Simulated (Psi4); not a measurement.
# UHF/def2-SVP (core potential, sweep point 2) run of CaI (SMILES [Ca][I])

Aim: the vertical ionisation energy of CaI at UHF/def2-SVP (core potential, sweep point 2), from 2 runs. 

The results are computed with Psi4 1.11.

### Step 1. The structure to begin with

The species is CaI (2 atoms), meant as a doublet with charge 0. SMILES: `[Ca][I]`. The shape comes from GFN2-xTB, which is rough for such elements, and wasn't checked as a minimum.

Bond lengths: Ca1–I2 2.927 Å.

### Step 2. A single-point energy at UHF/def2-SVP (core potential, sweep point 2)

Input file job.inp:

```
memory 1600 MB

molecule m {
  0 2
  Ca     0.000000     0.000000     0.000000
  I      0.000000     0.000000     2.927200
  symmetry c1
}

set {
  reference uhf
  puream true
  scf_type pk
  maxiter 150
}

e_tot = energy("hf/def2-SVP")
print_variables()
```

Launch:

```console
$ psi4 -n 1 job.inp job.out
```

job.out:

```text
[...]
    !!!  WARNING: ECP capability is in beta. Please check occupations closely.  !!!
[...]
  Running in c1 symmetry.
[...]
  Nuclear repulsion =   90.389657466179287
[...]
  Multiplicity = 2
[...]
  Nalpha       = 23
  Nbeta        = 22
[...]
    Number of basis functions: 50
[...]
   @UHF iter   1:  -973.19408630799921   -3.71197e+00   9.92346e-03 DIIS/ADIIS
[...]
   @UHF iter  10:  -973.40968727943005   -1.07541e-08   3.99623e-07 DIIS
[...]
   @S^2 Observed:                7.507387368E-01
[...]
    Orbital Energies [Eh]
    ---------------------
    Alpha Occupied:
       1A   -149.380311     2A    -16.845251     3A    -13.656240
       4A    -13.656137     5A    -13.656137     6A     -7.672991
       7A     -5.523440     8A     -5.520340     9A     -5.520340
      10A     -2.273626    11A     -2.217368    12A     -2.216163
      13A     -2.216163    14A     -2.213403    15A     -2.213403
      16A     -1.371829    17A     -1.371829    18A     -1.371490
      19A     -0.825337    20A     -0.367386    21A     -0.332191
      22A     -0.332191    23A     -0.226593
    Alpha Virtual:
      24A      0.047413    25A      0.047413    26A      0.058987
[...]
  @UHF Final Energy:  -973.40968727943005
   => Energetics <=
    Nuclear Repulsion Energy =             90.3896574661792869
    One-Electron Energy =               -1625.9103335127529135
    Two-Electron Energy =                 562.1109887671436809
    Total Energy =                       -973.4096872794300452
  UHF NO Occupations:
  HONO-2 :   21  A 1.9999331
  HONO-1 :   22  A 1.9998062
[...]
 Multipole Moments:
 ------------------------------------------------------------------------------------
     Multipole            Electronic (a.u.)      Nuclear  (a.u.)        Total (a.u.)
 ------------------------------------------------------------------------------------
 L = 1.  Multiply by 2.5417464519 to convert [e a0] to [Debye]
 Dipole X            :         -0.0000017            0.0000000           -0.0000017
 Dipole Y            :          0.0000001            0.0000000            0.0000001
 Dipole Z            :         48.8441813          -51.0183281           -2.1741468
 Magnitude           :                                                    2.1741468
[...]
```

It took 1.5 s on 1 thread of Intel Xeon 6975P-C (Granite Rapids), shared host; peak memory 0.21 GiB.

### Step 3. The singlet cation at the same level

Input file input.in:

```
memory 1600 mb

molecule mol {
  1 1
  Ca     0.000000     0.000000     0.000000
  I      0.000000     0.000000     2.927200
  symmetry c1
}

set globals {
  puream   true
  scf_type pk
}

energy('hf/def2-SVP')
```

Launch:

```console
$ psi4 -n 1 input.in input.out
```

input.out:

```text
[...]
    !!!  WARNING: ECP capability is in beta. Please check occupations closely.  !!!
[...]
  Running in c1 symmetry.
[...]
  Nuclear repulsion =   90.389657466179287
[...]
  Multiplicity = 1
[...]
  Nalpha       = 22
  Nbeta        = 22
[...]
    Number of basis functions: 50
[...]
   @RHF iter   1:  -973.03491734194392   -3.55280e+00   9.19560e-03 ADIIS/DIIS
[...]
   @RHF iter   8:  -973.19215220468050   -5.11093e-08   3.44875e-07 DIIS
[...]
    Orbital Energies [Eh]
    ---------------------
    Doubly Occupied:
       1A   -149.631692     2A    -17.090787     3A    -13.903808
       4A    -13.903666     5A    -13.903666     6A     -7.831457
       7A     -5.682770     8A     -5.678215     9A     -5.678215
      10A     -2.507818    11A     -2.376993    12A     -2.375162
      13A     -2.375162    14A     -2.370619    15A     -2.370619
      16A     -1.610026    17A     -1.610026    18A     -1.606586
      19A     -0.976782    20A     -0.516720    21A     -0.481059
      22A     -0.481059
[...]
  @RHF Final Energy:  -973.19215220468050
   => Energetics <=
    Nuclear Repulsion Energy =             90.3896574661792869
    One-Electron Energy =               -1617.2378573369596779
    Two-Electron Energy =                 553.6560476660999939
    Total Energy =                       -973.1921522046804967
[...]
 Multipole Moments:
 ------------------------------------------------------------------------------------
     Multipole            Electronic (a.u.)      Nuclear  (a.u.)        Total (a.u.)
 ------------------------------------------------------------------------------------
 L = 1.  Multiply by 2.5417464519 to convert [e a0] to [Debye]
 Dipole X            :          0.0000001            0.0000000            0.0000001
 Dipole Y            :          0.0000000            0.0000000            0.0000000
 Dipole Z            :         44.0737594          -51.0183281           -6.9445687
 Magnitude           :                                                    6.9445687
[...]
```

Wall time 1.6 s (1 thread of Intel Xeon 6975P-C (Granite Rapids), shared host); peak memory 0.21 GiB.

### Step 4. Results

At UHF/def2-SVP (core potential, sweep point 2):

| quantity | value |
| --- | --- |
| doublet CaI: total energy | -973.40969 Eh |
| doublet CaI: dipole moment | 5.53 D |
| doublet CaI: HOMO energy (highest over α and β) | -6.17 eV |
| doublet CaI: LUMO energy (lowest over α and β) | -0.15 eV |
| doublet CaI: ⟨S²⟩ | 0.751 |
| singlet cation: total energy | -973.19215 Eh |
| singlet cation: HOMO energy | -13.09 eV |
| singlet cation: LUMO energy | -5.66 eV |
| singlet cation: HOMO–LUMO gap | 7.43 eV |
| vertical ionisation energy (to the singlet cation) | 5.919 eV |

**Reading.** The vertical ionisation energy comes to 5.92 eV (137 kcal/mol). 
